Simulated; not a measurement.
# Ni2H: a trial structure relaxed

Where does Ni2H go from the start given, AlB2 type (P6/mmm, No. 191)?

Program: an electronic-structure code. Level of theory: DFT PBE, scalar-relativistic, plane waves, PAW. These are calculated values, not measurements.

**1. The starting structure**

Symmetry: P6/mmm, No. 191, hexagonal system. The conventional cell has a = 2.875 Å, b = 2.875 Å, c = 3.105 Å, α = 90.00°, β = 90.00°, γ = 120.00°. Around Ni (site symmetry -6m2) lie 3 Ni at 1.66 Å and 6 H at 2.27 Å. Around H (site symmetry 6/mmm) lie 12 Ni at 2.27 Å.

Structure file:

```xyz
3
Lattice="2.8754 0.0000 0.0000 -1.4377 2.4901 0.0000 0.0000 0.0000 3.1046" Properties=species:S:1:pos:R:3 pbc="T T T"
Ni    0.0000    1.6601    1.5523
Ni    1.4377    0.8300    1.5523
H     0.0000    0.0000    0.0000
```

(A quick probe on a coarse mesh, which set the mesh and smearing, is not shown.)

**3. A loose first relaxation**

Contents of input.yaml:

```yaml
crystal:
  lattice:
    - [2.8753559764, 0.0, 0.0]
    - [-1.4376779882, 2.4901313205, 0.0]
    - [0.0, 0.0, 3.1046202403]
  atoms:
    - { symbol: Ni, position: [0.3333333333, 0.6666666667, 0.5], spin: 0.49 }
    - { symbol: Ni, position: [0.6666666667, 0.3333333333, 0.5], spin: 0.49 }
    - { symbol: H, position: [0.0, 0.0, 0.0] }
basis:
  ecutwfc: 420
kpoints:
  mp_grid: { grid: [6, 6, 6] }
hamiltonian:
  xc: pbe
scf:
  occupations: { method: gaussian, width: 0.1 }
  lower_state_search: "off"
output:
  forces: true
  stress: true
  eigenvalues: true
  populations: true
magnetization:
  spin_polarized: true
relax:
  adjacent_minimum: "off"
  f_tol: 0.04
  max_steps: 70
  cell: { stress_tol: 0.4 }
```

Command:

```console
$ dft run input.yaml --threads 1 --pin off --max-ram 2560MiB --backend cpu --events-out ev --progress --plain --runs-dir out
```

Further runs follow: relaxing cell and atoms.

Q: Predict the outcome of this session.

**Answer**, as computed:

Formation energies count from the elements, computed with the same settings in runs not shown here.

| quantity | value |
| --- | --- |
| cell | a = 3.819 Å, b = 3.819 Å, c = 2.348 Å, α = 90.00°, β = 90.00°, γ = 120.00° |
| space group | P6/mmm (No. 191) |
| volume | 9.89 Å³/atom |
| gap on the mesh | none (metal) |
| formation energy from the elements | +0.902 eV/atom |
| largest moment | 0.12 μB |

What this shows: The space group stayed P6/mmm, and from the first guess the volume went from 7.41 to 9.89 Å³/atom. The formation energy of +0.90 eV/atom is positive, so the elements lie lower than this structure; another structure of the compound can lie lower.

Wall-clock times with 3 atoms in the input: PBE single point, 1.2 s; PBE cell relaxation (2 runs), 16 to 30 s each. They ran on one thread of AMD EPYC 9B45 (Zen 5). Each time covers all that its run computed. The hosts were shared with other jobs. The program was a development build.
